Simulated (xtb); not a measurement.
# [GeCl3]− (SMILES [Cl][Ge-]([Cl])[Cl]) at GFN2-xTB (hydrogen mass 1 u, md dump 20 fs, md temperature 500 K, md time 0.2 ps)

We compute a short trajectory of [GeCl3]−. 

The results are computed with xtb 6.7.1.

4 further runs of the same task are left out: 4 set aside as unsound or not needed.

## 1. The system as given

[GeCl3]− has 4 atoms, charge -1, and is taken as a singlet. As SMILES, `[Cl][Ge-]([Cl])[Cl]`. Geometry: optimised at GFN2-xTB. The run starts from this shape.

Bond lengths: Ge1–Cl2 2.316 Å, Ge1–Cl3 2.316 Å, Ge1–Cl4 2.316 Å. Angles: Cl2–Ge1–Cl3 97.5°, Cl2–Ge1–Cl4 97.5°, Cl3–Ge1–Cl4 97.5°.

## 2. Molecular dynamics at GFN2-xTB (hydrogen mass 1 u, md dump 20 fs, md temperature 500 K, md time 0.2 ps)

The input, xtb.inp:

```
$md
   temp=500
   time=0.2
   step=0.5
   dump=20
   hmass=1
   shake=0
   nvt=false
$end
```

The input, coord:

```
$coord
     -0.045183351640     -0.042688913155      1.626921912474  ge
      3.814204312683     -0.046033728396     -0.438397563652  cl
     -1.834735094399      3.334648514037     -0.506503293183  cl
     -1.934323661167     -3.245925872486     -0.682021055639  cl
$end
```

The run is started by

```
$ xtb coord --input xtb.inp --chrg -1 --gfn 2 --md | tee run.log
```

The log of the run:

```text
* xtb version 6.7.1
[...]
          :  # basis functions                  40          :
[...]
          :  # electrons                        26          :
[...]
          :  Hamiltonian                  GFN2-xTB          :
[...]
          :  net charge                         -1          :
          :  unpaired electrons                  0          :
[...]
   *** convergence criteria satisfied after 11 iterations ***
[...]
         ::                     SUMMARY                     ::
         :::::::::::::::::::::::::::::::::::::::::::::::::::::
         :: total energy             -16.031442907293 Eh    ::
         :: gradient norm              0.000003120104 Eh/a0 ::
         :: HOMO-LUMO gap              5.879684930703 eV    ::
         ::.................................................::
         :: SCC energy               -16.032946862136 Eh    ::
         :: -> isotropic ES            0.100452760932 Eh    ::
         :: -> anisotropic ES         -0.007197611338 Eh    ::
         :: -> anisotropic XC         -0.004456894671 Eh    ::
         :: -> dispersion             -0.004692418731 Eh    ::
         :: repulsion energy           0.001503954843 Eh    ::
         :: add. restraining           0.000000000000 Eh    ::
         :: total charge              -1.000000000000 e     ::
         :::::::::::::::::::::::::::::::::::::::::::::::::::::
[...]
        13        2.0000           -0.2313187              -6.2945 (HOMO)
        14                         -0.0152443              -0.4148 (LUMO)
[...]
     #   Z          covCN         q      C6AA      α(0)
     1  32 ge       2.364     0.377   224.101    30.019
     2  17 cl       0.789    -0.459   114.128    16.342
     3  17 cl       0.789    -0.459   114.128    16.342
     4  17 cl       0.789    -0.459   114.129    16.342
[...]
     #   Z sym  total        # sym  WBO       # sym  WBO       # sym  WBO
 ---------------------------------------------------------------------------
     1  32 ge   2.771 --     3 cl   0.924     2 cl   0.924     4 cl   0.924
     2  17 cl   0.958 --     1 ge   0.924
     3  17 cl   0.958 --     1 ge   0.924
     4  17 cl   0.958 --     1 ge   0.924
 ---------------------------------------------------------------------------
[...]
molecular dipole:
                 x           y           z       tot (Debye)
 q only:       -0.038      -0.036       1.360
   full:       -0.033      -0.031       1.174       2.986
molecular quadrupole (traceless):
[...]
          | TOTAL ENERGY              -16.031442907293 Eh   |
          | GRADIENT NORM               0.000003120104 Eh/α |
          | HOMO-LUMO GAP               5.879684930703 eV   |
           -------------------------------------------------
[...]
```

Standard error:

```text
normal termination of xtb
```

It took 2.3 s on 1 thread of Intel Xeon at 2.70GHz, shared host.

The path in brief:

| step | potential energy change (eV) |
| --- | --- |
| 0 | 0.0000 |
| 1 | 0.1558 |
| 2 | 0.2462 |
| 3 | 0.2558 |
| 4 | 0.2134 |
| 5 | 0.1289 |
| 6 | 0.0955 |
| 7 | 0.0694 |
| 8 | 0.2028 |
| 9 | 0.3091 |

## 3. What came out

At GFN2-xTB (hydrogen mass 1 u, md dump 20 fs, md temperature 500 K, md time 0.2 ps):

```
                          quantity         value
potential energy of the last frame  -16.02008 Eh
```
